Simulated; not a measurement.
# Rb2Ti: one candidate of a structure search

Where does this trial cell of Rb2Ti go when cell and atoms are let free?

Method: DFT PBE, scalar-relativistic, plane waves, PAW.

**1. Starting point**

Symmetry: P-3m1, No. 164, trigonal system. The conventional cell has a = 7.092 Å, b = 7.092 Å, c = 4.343 Å, α = 90.00°, β = 90.00°, γ = 120.00°. Rb (site symmetry 3m) is surrounded by 3 Ti at 4.34 Å and 5 Rb at 4.34 Å. Ti (site symmetry -3m) is surrounded by 6 Rb at 4.34 Å and 2 Ti at 4.34 Å.

Coordinates:

```cif
data_structure
_symmetry_space_group_name_H-M 'P 1'
_symmetry_Int_Tables_number 1
_cell_length_a 7.0923
_cell_length_b 7.0923
_cell_length_c 4.3431
_cell_angle_alpha 90.000
_cell_angle_beta 90.000
_cell_angle_gamma 120.000
_cell_volume 189.19
loop_
_atom_site_label
_atom_site_type_symbol
_atom_site_fract_x
_atom_site_fract_y
_atom_site_fract_z
_atom_site_occupancy
Rb1 Rb 0.66667 0.33333 0.66667 1
Rb2 Rb 0.33333 0.66667 0.33333 1
Ti1 Ti 0.00000 0.00000 0.00000 1
```

A structure generator made this guess: ordered superstructure of bcc (P-3m1, No. 164). Its size is a rough estimate.

**2. The guess as it stands, on a coarse mesh**

The input, input.yaml:

```yaml
crystal:
  lattice:
    - [7.09229664, 0.0, 0.0]
    - [-3.54614832, 6.14210906, 0.0]
    - [0.0, 0.0, 4.34312697]
  atoms:
    - { symbol: Rb, position: [0.66666667, 0.33333333, 0.66666667] }
    - { symbol: Rb, position: [0.33333333, 0.66666667, 0.33333333] }
    - { symbol: Ti, position: [0.0, 0.0, 0.0] }
basis:
  ecutwfc: 420
kpoints:
  mp_grid: { grid: [3, 3, 4] }
hamiltonian:
  xc: pbe
scf:
  occupations: { method: gaussian, width: 0.1 }
  lower_state_search: "off"
output:
  forces: true
  stress: true
  eigenvalues: true
```

Command:

```console
dft run input.yaml --threads 1 --pin off --max-ram 2560MiB --backend cpu --events-out ev --progress --plain --runs-dir out
```

Output (excerpt; [...] marks lines left out):

```text
Warning: RAYON_NUM_THREADS=1 ignored (pool sized by the plan → 1); use --threads N
[...]
Pseudopotentials: kind: paw
Pseudopotential: Rb, paw, valence charge 9, recommended cutoff 420 eV (normal), Rb.paw
Pseudopotential: Ti, paw, valence charge 12, recommended cutoff 420 eV (normal), Ti.paw
Functional definition: PBE
[...]
Crystal: 3 atoms, lattice volume = 189.194 Å³
Basis set: ecut = 420 eV, 3717 PW (Γ), exchange–correlation on 96×96×60 points (8 copies of the dense FFT grid, shifted against one another)
Bands: 19, of which v1, the nominal top of the filled ones, is band 15 counted from 1 (14 counted from 0)
Symmetry: 12 space group operations
Space group: P-3m1 (ITA 164), of the structure as read, at distance tolerance 5.7e-5 Å
[...]
Free energy (F): -9030.089974 eV
[...]
E sigma→0 (E₀):  -9030.047138 eV
Entropy (-TS):   -0.085671 eV (-28.557 meV/atom)
Fermi energy:    2.864597 eV
[...]
--- Forces (eV/Å), atoms counted from 1 ---
  atom   1  Rb     0.00000000    -0.00000000    -0.01375445
  atom   2  Rb     0.00000000     0.00000000     0.01375445
  atom   3  Ti     0.00000000     0.00000000     0.00000000
[...]
--- Stress (GPa, compression-positive) ---
       -0.953646       0.000000      -0.000000
       -0.000000      -0.953646      -0.000000
       -0.000000      -0.000000      -1.983392
  P = ⅓ Tr σ = -1.2969 GPa (-12.969 kbar)
--- Band table (eV; the first three rows and the last of 10) ---
  k-point 0: bands = ["-54.9867", "-31.2596", "-31.2596", "-31.2302", "-25.4960", "-25.4793", "-9.6473", "-9.6473", "-9.5274", "-9.5088", "-9.5088", "-9.5022", "0.2086", "2.7146", "2.8941", "2.8941", "3.2429", "3.2429", "3.6975"]
[...]
```

Run time: 2.1 s. Hardware: 1 thread of Intel Xeon at 2.70GHz, shared host; peak memory 0.41 GiB.

The probe gives pressure -1.3 GPa, largest force 0.01 eV/Å, gap on this mesh none (metal). The relaxation goes to the converged mesh at once.

**3. Spin check on a coarse mesh**

Edit input.yaml of step 2 so:

```diff
@@ -8,3 +8,3 @@
     - { symbol: Rb, position: [0.33333333, 0.66666667, 0.33333333] }
-    - { symbol: Ti, position: [0.0, 0.0, 0.0] }
+    - { symbol: Ti, position: [0.0, 0.0, 0.0], spin: 1.0 }
 basis:
@@ -22 +22,4 @@
   eigenvalues: true
+  populations: true
+magnetization:
+  spin_polarized: true
```

Command:

```console
dft run input.yaml --threads 1 --pin off --max-ram 2560MiB --backend cpu --events-out ev --progress --plain --runs-dir out
```

Output (excerpt; [...] marks lines left out):

```text
[...]
SCF converged after 22 iterations
Magnetization: 3.3909 μB (16.6955 up, 13.3045 down)
Absolute magnetization: 3.3909 μB (∫|ρ↑−ρ↓|, with the PAW one-centre terms)
Spin contamination: 0.0208 ħ² per cell (⟨S²⟩ above its minimum at these occupations)
Per-site moments (μB) at R_I (Å): [(0.08151322059724943, 1.7915398722593923), (0.0815132205972498, 1.7915398722593923), (2.59697792550535, 1.7915398722593923)]
[...]
--- Band table (eV; the first three rows and the last of 20) ---
  k-point 0 ↑: bands = ["-54.7884", "-31.1191", "-31.0790", "-31.0790", "-25.5980", "-25.5812", "-9.7516", "-9.7516", "-9.6200", "-9.6128", "-9.6128", "-9.5948", "0.0052", "2.4435", "2.7166", "2.7166", "3.4949", "3.4949", "3.5442", "3.5442"]
[...]
--- Löwdin populations: 3 sites ---
  site symbol       q [e]    m [muB]
     0     Rb      8.8174     0.2035
     1     Rb      8.8174     0.2035
     2     Ti     12.0671     2.7852
  spilling = 0.009936 (of n_electrons = 30.000000)
```

Run time: 8.1 s. Hardware: 1 thread of Intel Xeon at 2.70GHz, shared host; peak memory 0.44 GiB.

Site by site:

```tsv
atom	moment in the atom's sphere (μB)	Löwdin electrons
Rb1	0.08	8.82
Rb2	0.08	8.82
Ti3	2.60	12.07
```

The Löwdin counts miss 0.30 of the 30 electrons, which the atomic orbitals do not span, so they are no charges.

The same cell is solved with trial moments on Ti. The largest site moment that stays is 2.60 μB and the cell's total 3.39 μB. The workflow keeps spin only above 0.25 μB on a site, so spin is kept from here on.

**4. Relaxation on the finer mesh**

The input, input.yaml:

```yaml
crystal:
  lattice:
    - [7.09229664, 0.0, 0.0]
    - [-3.54614832, 6.14210906, 0.0]
    - [0.0, 0.0, 4.34312697]
  atoms:
    - { symbol: Rb, position: [0.66666667, 0.33333333, 0.66666667] }
    - { symbol: Rb, position: [0.33333333, 0.66666667, 0.33333333] }
    - { symbol: Ti, position: [0.0, 0.0, 0.0], spin: 2.86 }
basis:
  ecutwfc: 420
kpoints:
  mp_grid: { grid: [12, 12, 10] }
hamiltonian:
  xc: pbe
scf:
  occupations: { method: gaussian, width: 0.1 }
output:
  forces: true
  stress: true
  eigenvalues: true
  populations: true
magnetization:
  spin_polarized: true
relax:
  adjacent_minimum: "off"
  f_tol: 0.01
  max_steps: 80
  cell: { stress_tol: 0.05 }
```

Command:

```console
dft run input.yaml --threads 1 --pin off --max-ram 2560MiB --backend cpu --events-out ev --progress --plain --runs-dir out
```

Output:

```text
Warning: where an SCF of this run starts from atoms to list the orders of its open shells, Ti (site 2, from 0) starts with 2.00 μB on its 3d shell, in the place of the 2.86 μB that the deck gives it: its open shells can hold no more by Hund's first rule. To start from spheres of the given moment, type scf.initial_density.shell_occupations: []
Warning: RAYON_NUM_THREADS=1 ignored (pool sized by the plan → 1); use --threads N
Engine: dft, x86_64-unknown-linux-gnu
[... 4 set-up lines as earlier in the session ...]
  parameter kappa = 0.804
  parameter beta = 0.06672455060314922
  exchange = pbe_x(kappa = kappa, mu = beta*pi^2/3)
  correlation = pbe_c(beta = beta)
Crystal: 3 atoms, lattice volume = 189.194 Å³
Basis set: ecut = 420 eV, 3717 PW (Γ), exchange–correlation on 96×96×60 points (8 copies of the dense FFT grid, shifted against one another)
Bands: 21, of which v1, the nominal top of the filled ones, is band 15 counted from 1 (14 counted from 0)
[... 2 set-up lines as earlier in the session ...]
Magnetic group: BNS 164.85 (UNI 1315), of the structure as read, at distance tolerance 5.7e-5 Å
k-points: 162 of 1440
Non-local potential: Rb, projectors of the file, l = 0: 3, l = 1: 2, l = 2: 2
Non-local potential: Ti, projectors of the file, l = 0: 3, l = 1: 2, l = 2: 3, l = 3: 1
PAW form: soft (Blöchl's): semilocal exchange-correlation on the pseudo side does not see the compensation charge
PAW one-centre angular grid: Rb, 110 points (default); XC on 64 Gauss nodes
PAW one-centre angular grid: Ti, 590 points (default); XC on 64 Gauss nodes
Initial density: superposition of atomic densities (chi_scale 0.1, normalization cell, long waves kept (reshape's long-wave potential 0.00 eV rms))
Starting moments: Σ|m| = 2.86 μB on 1 of 3 sites
Initial wavefunctions: pseudopotential atomic-orbital guess
Functional: x = pbe(κ = 0.804, μ = 0.2195149727645171), c = pbe(β = 0.06672455060314922)
iter 1 solved again at ethr=6.21e-4 eV; its pass at ethr=3.10e-3 eV (dr2=1.86e-1 eV) is discarded
SCF iter   1: F=—  HF=-9030.611027 eV  |F-HF|=—  |Δ(HF+E_count)|=         —  Δρ=4.89e-3 (↑4.89e-3 ↓4.17e-3)  dr2=1.90e-1  dr2_m=1.12e-2  M=2.543 μB ∫|m|=2.543 μB  β_m=0.30  ethr=6.21e-4  ⟨swp⟩=1.0  Hψ=45672  notcnv=0
Mixer restart at iter 1: flushing history
preconditioner: auto → Kerker (q_TF=auto, 2.007 Å⁻¹)  [metal: Δε(μ)=0.000 eV  Ē_g=1.734 eV  σ=0.100 eV  W_gap=0.00  n_scr=26 (ndim 8)  ℏωp=6.6 eV  f_vac=0.000  D(μ)=13.62/eV (n_scr^D=154)]
spin=Collinear: Kerker preconditioning applied to the charge; magnetization (m = ρ↑ − ρ↓) channel mixes plain (no charge-response kernel on spin).
SCF iter   2: F=—  HF=-9030.799142 eV  |F-HF|=—  |Δ(HF+E_count)|=         —  Δρ=1.41e-2 (↑1.41e-2 ↓3.32e-3)  dr2=2.14e-1  dr2_m=8.81e-2  M=2.586 μB ∫|m|=2.586 μB  β_m=1.00  ethr=6.21e-4  ⟨swp⟩=2.0  Hψ=9038  notcnv=0
Mixer restart at iter 2: flushing history
SCF iter   3: F=—  HF=-9030.767260 eV  |F-HF|=—  |Δ(HF+E_count)|=   3.19e-2  Δρ=1.69e-2 (↑1.69e-2 ↓1.99e-3)  dr2=8.25e-1  dr2_m=1.35e-1  M=3.108 μB ∫|m|=3.108 μB  β_m=0.30  ethr=1.67e-4  ⟨swp⟩=3.0  Hψ=15467  notcnv=0  defer=4
SCF iter   4: F=—  HF=-9030.869641 eV  |F-HF|=—  |Δ(HF+E_count)|=   1.02e-1  Δρ=7.34e-3 (↑7.34e-3 ↓1.26e-3)  dr2=2.07e-1  dr2_m=2.62e-2  M=3.075 μB ∫|m|=3.075 μB  β_m=0.41  ethr=1.67e-4  ⟨swp⟩=2.9  Hψ=16276  notcnv=0  defer=8
SCF iter   5: F=—  HF=-9030.910770 eV  |F-HF|=—  |Δ(HF+E_count)|=   4.11e-2  Δρ=1.85e-3 (↑1.85e-3 ↓8.59e-4)  dr2=2.35e-2  dr2_m=1.03e-3  M=3.078 μB ∫|m|=3.078 μB  β_m=0.68  ethr=1.67e-4  ⟨swp⟩=2.4  Hψ=13692  notcnv=0  defer=28
SCF iter   6: F=—  HF=-9030.909640 eV  |F-HF|=—  |Δ(HF+E_count)|=   1.13e-3  Δρ=1.27e-3 (↑1.27e-3 ↓2.58e-4)  dr2=3.79e-3  dr2_m=8.27e-4  M=3.103 μB ∫|m|=3.104 μB  β_m=0.84  ethr=7.84e-5  ⟨swp⟩=2.1  Hψ=11422  notcnv=0  defer=153
SCF iter   7: F=—  HF=-9030.911073 eV  |F-HF|=—  |Δ(HF+E_count)|=   1.43e-3  Δρ=1.92e-4 (↑1.92e-4 ↓1.11e-4)  dr2=4.56e-4  dr2_m=1.58e-5  M=3.108 μB ∫|m|=3.109 μB  β_m=0.92  ethr=1.26e-5  ⟨swp⟩=2.0  Hψ=12665  notcnv=0  defer=157
SCF iter   8: F=—  HF=-9030.911083 eV  |F-HF|=—  |Δ(HF+E_count)|=   9.94e-6  Δρ=1.41e-4 (↑1.41e-4 ↓4.47e-5)  dr2=8.77e-5  dr2_m=7.35e-6  M=3.108 μB ∫|m|=3.108 μB  β_m=0.96  ethr=1.52e-6  ⟨swp⟩=2.0  Hψ=7891  notcnv=0  defer=159
SCF iter   9: F=—  HF=-9030.911089 eV  |F-HF|=—  |Δ(HF+E_count)|=   6.52e-6  Δρ=8.27e-5 (↑8.27e-5 ↓1.53e-5)  dr2=2.40e-5  dr2_m=3.17e-6  M=3.103 μB ∫|m|=3.103 μB  β_m=0.98  ethr=2.92e-7  ⟨swp⟩=2.5  Hψ=8740  notcnv=0  defer=159
SCF iter  10: F=—  HF=-9030.911095 eV  |F-HF|=—  |Δ(HF+E_count)|=   5.40e-6  Δρ=2.30e-5 (↑2.30e-5 ↓5.64e-6)  dr2=2.07e-6  dr2_m=2.43e-7  M=3.102 μB ∫|m|=3.103 μB  β_m=0.99  ethr=8.01e-8  ⟨swp⟩=2.0  Hψ=7803  notcnv=0  defer=159
SCF iter  11: F=—  HF=-9030.911095 eV  |F-HF|=—  |Δ(HF+E_count)|=   4.21e-7  Δρ=1.83e-6 (↑1.83e-6 ↓1.20e-6)  dr2=1.59e-8  dr2_m=1.77e-9  M=3.102 μB ∫|m|=3.102 μB  β_m=1.00  ethr=6.88e-9  ⟨swp⟩=2.0  Hψ=7828  notcnv=0  defer=159
SCF iter  12: F=-9030.911095 eV  HF=-9030.911095 eV  |F-HF|=2.38e-9  |Δ(HF+E_count)|=   3.19e-8  Δρ=9.38e-7 (↑9.38e-7 ↓3.85e-7)  dr2=5.44e-9  dr2_m=4.95e-10  M=3.101 μB ∫|m|=3.102 μB  ethr=5.30e-11  ⟨swp⟩=4.5  Hψ=25774  notcnv=0
SCF 1 converged in 12 iterations: F = -9030.911095 eV  dr2 = 5.44e-9
relax step   1: F+E_penalty+E_count = -9030.91109498 eV  Δ(F+E_penalty+E_count) = +0.000e0 eV  max|allowed force component| = 1.230e-2 eV/Å  Δτ_max = 0.0000 Å  P = -0.927 GPa  Ω = 189.194 Å³  (12 SCF iters, dr2 threshold 1.00e-7 eV, accepted)
[... from here on, the SCF cycles and remarks between the steps are left out ...]
relax step   2: F+E_penalty+E_count = -9030.94462941 eV  Δ(F+E_penalty+E_count) = -3.353e-2 eV  max|allowed force component| = 6.966e-3 eV/Å  Δτ_max = 0.0049 Å  P = -0.855 GPa  Ω = 183.571 Å³  energy of the carried Pulay correction = +1.104e-4 eV  (8 SCF iters, dr2 threshold 3.00e-7 eV, accepted)
relax step   3: F+E_penalty+E_count = -9031.03138615 eV  Δ(F+E_penalty+E_count) = -8.676e-2 eV  max|allowed force component| = 6.475e-3 eV/Å  Δτ_max = 0.0030 Å  P = -0.522 GPa  Ω = 165.894 Å³  energy of the carried Pulay correction = +4.802e-4 eV  (8 SCF iters, dr2 threshold 3.00e-7 eV, accepted)
relax step   4: F+E_penalty+E_count = -9031.07297524 eV  Δ(F+E_penalty+E_count) = -4.159e-2 eV  max|allowed force component| = 1.073e-2 eV/Å  Δτ_max = 0.0124 Å  P = -0.088 GPa  Ω = 151.425 Å³  energy of the carried Pulay correction = +8.115e-4 eV  (11 SCF iters, dr2 threshold 3.00e-7 eV, accepted)
relax step   5: F+E_penalty+E_count = -9031.08306296 eV  Δ(F+E_penalty+E_count) = -1.009e-2 eV  max|allowed force component| = 1.061e-2 eV/Å  Δτ_max = 0.0193 Å  P = +0.198 GPa  Ω = 143.961 Å³  energy of the carried Pulay correction = +9.938e-4 eV  (9 SCF iters, dr2 threshold 3.00e-7 eV, accepted)
relax step   6: F+E_penalty+E_count = -9031.08649624 eV  Δ(F+E_penalty+E_count) = -3.433e-3 eV  max|allowed force component| = 8.733e-3 eV/Å  Δτ_max = 0.0137 Å  P = +0.130 GPa  Ω = 144.771 Å³  energy of the carried Pulay correction = +9.736e-4 eV  (8 SCF iters, dr2 threshold 2.63e-7 eV, accepted)
relax step   7: F+E_penalty+E_count = -9031.08851709 eV  Δ(F+E_penalty+E_count) = -2.021e-3 eV  max|allowed force component| = 2.237e-3 eV/Å  Δτ_max = 0.0443 Å  P = +0.015 GPa  Ω = 146.582 Å³  energy of the carried Pulay correction = +9.289e-4 eV  (9 SCF iters, dr2 threshold 9.73e-8 eV, accepted)
relax step   8: F+E_penalty+E_count = -9031.08861983 eV  Δ(F+E_penalty+E_count) = -1.027e-4 eV  max|allowed force component| = 9.253e-4 eV/Å  Δτ_max = 0.0138 Å  P = +0.001 GPa  Ω = 146.682 Å³  energy of the carried Pulay correction = +9.264e-4 eV  (11 SCF iters, accepted)
relax step   9: F+E_penalty+E_count = -9031.08762029 eV  Δ(F+E_penalty+E_count) = +9.995e-4 eV  max|allowed force component| = 9.391e-4 eV/Å  Δτ_max = 0.0000 Å  P = +0.001 GPa  Ω = 146.682 Å³  stress off target by 1.42e-3 GPa  SCF on the basis re-selected at this cell (its energy is not comparable with the rows above)  (11 SCF iters)
basis re-selected at this cell: Δ(F+E_penalty+E_count) = +9.995e-4 eV, ΔP = -0.000 GPa vs the last step (what re-selecting the basis moved, of the pressure what is left beyond the Pulay correction that the steps carried, after the strain that the cell walked since its last selection, with what the two solves' SCF thresholds leave and, on support functions, any second-order correction that the steps lacked; it is no measure of the basis error at this ecutwfc). The dense FFT grid was sized anew with the basis: this SCF ran on 48×48×25 points, the steps before it on 48×48×30, so part of this shift can come from that change (see relax.cell in the input reference). This SCF's stress stands 1.42e-3 GPa from its target on what of the cell is left free (relax.cell.stress_tol is 5.00e-2 GPa) and its largest allowed force component is 9.39e-4 eV/Å (relax.f_tol is 1.00e-2 eV/Å): within both
SCF converged after 11 iterations
Magnetization: 3.3635 μB (16.6817 up, 13.3183 down)
Absolute magnetization: 3.3635 μB (∫|ρ↑−ρ↓|, with the PAW one-centre terms)
Spin contamination: 0.0177 ħ² per cell (⟨S²⟩ above its minimum at these occupations)
Per-site moments (μB) at R_I (Å): [(0.05427163248419476, 1.5044419246335448), (0.054271632484195, 1.5044419246335448), (2.3699728891462057, 1.5044419246335448)]
Free energy (F): -9031.087620 eV
Harris-Foulkes:  -9031.087620 eV  (|F-HF|=1.82e-12)
Internal energy: -9031.059279 eV  (E = F + TS)
E sigma→0 (E₀):  -9031.073450 eV
Entropy (-TS):   -0.028341 eV (-9.447 meV/atom)
Fermi energy:    4.520400 eV
--- Per-component energies (eV) ---
  E_band       = -447.526987
  E_kinetic    = 652.336300
  E_local      = -2554.225791  (includes V_loc(G=0)·N_el)
  E_nonlocal   = 361.149738
  E_hartree    = 865.554884
  E_xc         = -354.024972
  E_vxc        = -389.634002  (∫ρ·V_xc dr)
  E_paw        = -6286.068954  (= ΣΔE_a)
  E_vpaw       = -248.263068  (= ΣTr[D̂ρ^β])
  E_aug_tail   = 0.000123  (compensation charges beyond the density's cutoff)
  E_ewald      = -1715.780607
  E_smearing   = -0.028341  (= −TS)
  E_closure    = 0.000000  (closes the sum)
  Σ components = -9031.087620   (vs F -9031.087620, Δ=0.00e0)
--- Forces (eV/Å), atoms counted from 1 ---
  atom   1  Rb    -0.00000000    -0.00000000    -0.00093910
  atom   2  Rb     0.00000000     0.00000000     0.00093910
  atom   3  Ti     0.00000000     0.00000000     0.00000000
  max |Σ_I F_I| component: 2.31e-17 eV/Å
--- Stress (GPa, compression-positive) ---
        0.001422      -0.000000       0.000000
       -0.000000       0.001422       0.000000
        0.000000       0.000000       0.001211
  P = ⅓ Tr σ = 0.0014 GPa (0.014 kbar)
--- Band table (eV; the first three rows and the last of 324) ---
  k-point 0 ↑: bands = ["-53.1936", "-29.5008", "-29.5008", "-29.4407", "-24.0978", "-24.0602", "-8.3094", "-8.3094", "-8.0507", "-8.0507", "-7.8489", "-7.8339", "1.0939", "3.7653", "4.3050", "4.3050", "4.7393", "4.7393", "5.2978", "5.2978", "6.2410"]
  k-point 1 ↑: bands = ["-53.1934", "-29.5005", "-29.5005", "-29.4438", "-24.0903", "-24.0536", "-8.2948", "-8.2948", "-8.0429", "-8.0429", "-7.9408", "-7.9174", "1.2370", "3.8633", "4.2973", "4.2973", "4.6701", "4.6701", "5.4212", "5.4212", "6.4156"]
  k-point 2 ↑: bands = ["-53.1929", "-29.4998", "-29.4998", "-29.4519", "-24.0706", "-24.0362", "-8.2556", "-8.2556", "-8.1694", "-8.1302", "-8.0230", "-8.0230", "1.6473", "4.1082", "4.2518", "4.2518", "4.5826", "4.5826", "5.6801", "5.6801", "6.8926"]
  k-point 161 ↓: bands = ["-51.3333", "-27.6328", "-27.6328", "-27.6326", "-23.9775", "-23.9775", "-8.6649", "-8.6649", "-8.1425", "-8.0236", "-8.0236", "-7.9234", "4.7508", "5.2389", "5.2389", "5.6385", "6.0606", "6.0606", "6.3281", "6.3281", "7.5740"]
--- Relaxed structure (8 steps of the walk, 8 accepted, 1 SCFs on fresh bases) ---
  F+E_penalty+E_count = -9031.08762029 eV   max|allowed force component| = 9.391e-4 eV/Å   (the final SCF, on the basis selected at the relaxed cell)
  cell:  # Å, volume = 146.6822 Å³
    - [6.814714905502931, -5.15525911696296e-33, -1.8128882770328087e-16]
    - [-3.4073574527514654, 5.901716227714009, 4.5322206925820206e-17]
    - [-1.1101628104609263e-16, -3.204763987319635e-17, 3.647131938505563]
  atoms:
    - { symbol: Rb, position: [0.6666666666666665, 0.33333333333333326, 0.6446543779070362] }
    - { symbol: Rb, position: [0.33333333333333326, 0.6666666666666665, 0.3553456220929639] }
    - { symbol: Ti, position: [-1.3303645591460831e-34, -2.012020684481503e-34, 1.331393631024643e-19] }
--- Löwdin populations: 3 sites ---
  site symbol       q [e]    m [muB]
     0     Rb      8.7660     0.1282
     1     Rb      8.7660     0.1282
     2     Ti     12.0880     2.8520
  spilling = 0.012669 (of n_electrons = 30.000000)
```

Run time: 11 min. Hardware: 1 thread of Intel Xeon at 2.70GHz, shared host; peak memory 1.2 GiB.

The steps of the relaxation:

| step | energy from step 1 (eV/cell) | largest force component (eV/Å) | pressure (GPa) | volume (Å³) |
| --- | --- | --- | --- | --- |
| 1 | 0.0000 | 0.0123 | -0.93 | 189.19 |
| 2 | -0.0335 | 0.0070 | -0.85 | 183.57 |
| 3 | -0.1203 | 0.0065 | -0.52 | 165.89 |
| 4 | -0.1619 | 0.0107 | -0.09 | 151.43 |
| 5 | -0.1720 | 0.0106 | 0.20 | 143.96 |
| 6 | -0.1754 | 0.0087 | 0.13 | 144.77 |
| 7 | -0.1774 | 0.0022 | 0.02 | 146.58 |
| 8 | -0.1775 | 0.0009 | 0.00 | 146.68 |
| 9 | -0.1765 | 0.0009 | 0.00 | 146.68 |

Step 1 is the start. Step 9 repeats the geometry before it on a plane-wave basis chosen anew for that cell, so its energy need not be comparable with the rows above.

|  | before | after | change |
| --- | --- | --- | --- |
| a (Å) | 7.092 | 6.815 | -3.9 % |
| b (Å) | 7.092 | 6.815 | -3.9 % |
| c (Å) | 4.343 | 3.647 | -16.0 % |
| volume (Å³/atom) | 63.06 | 48.89 | -22.5 % |
| shortest distance (Å) | 4.343 | 3.647 | -16.0 % |
| space group (0.01 Å) | P-3m1 | P-3m1 | same |

Forces and stress were held to the start's 12 operations: a distortion of lower symmetry was not tested.

Per atom:

```tsv
atom	moment in the atom's sphere (μB)	Löwdin electrons
Rb1	0.05	8.77
Rb2	0.05	8.77
Ti3	2.37	12.09
```

The Löwdin counts miss 0.38 of the 30 electrons, which the atomic orbitals do not span, so they are no charges.

**5. A further run, with the input changed**

The input, input.yaml:

```yaml
crystal:
  lattice:
    - [6.8147149055, 0.0, 0.0]
    - [-3.4073574528, 5.9017162277, 0.0]
    - [0.0, 0.0, 3.6471319385]
  atoms:
    - { symbol: Rb, position: [0.6666666667, 0.3333333333, 0.6446543779] }
    - { symbol: Rb, position: [0.3333333333, 0.6666666667, 0.3553456221] }
    - { symbol: Ti, position: [0.0, 0.0, 0.0], spin: 2.86 }
basis:
  ecutwfc: 420
kpoints:
  mp_grid: { grid: [12, 12, 10] }
hamiltonian:
  xc: pbe
scf:
  occupations: { method: gaussian, width: 0.1 }
output:
  forces: true
  eigenvalues: true
  stress: true
magnetization:
  spin_polarized: true
accuracy: medium
```

Command:

```console
dft run input.yaml --threads 1 --pin off --max-ram 2560MiB --backend cpu --events-out ev --progress --plain --runs-dir out
```

Output (excerpt; [...] marks lines left out):

```text
Warning: where an SCF of this run starts from atoms to list the orders of its open shells, Ti (site 2, from 0) starts with 2.00 μB on its 3d shell, in the place of the 2.86 μB that the deck gives it: its open shells can hold no more by Hund's first rule. To start from spheres of the given [...]
Warning: RAYON_NUM_THREADS=1 ignored (pool sized by the plan → 1); use --threads N
[...]
[... 3 set-up lines as earlier in the session ...]
[...]
Free energy (F): -9031.087620 eV
[...]
E sigma→0 (E₀):  -9031.073449 eV
Entropy (-TS):   -0.028342 eV (-9.447 meV/atom)
Fermi energy:    4.520424 eV
[...]
--- Forces (eV/Å), atoms counted from 1 ---
  atom   1  Rb    -0.00000000     0.00000000    -0.00094172
  atom   2  Rb     0.00000000    -0.00000000     0.00094172
  atom   3  Ti     0.00000000    -0.00000000     0.00000000
[...]
--- Stress (GPa, compression-positive) ---
        0.001481       0.000000      -0.000000
       -0.000000       0.001481      -0.000000
       -0.000000      -0.000000       0.001117
  P = ⅓ Tr σ = 0.0014 GPa (0.014 kbar)
--- Band table (eV; the first three rows and the last of 324) ---
[... band rows left out ...]
[...]
```

Wall time 3 min (1 thread of Intel Xeon at 2.70GHz, shared host); peak memory 1.7 GiB.

[end of part 1 of 3]
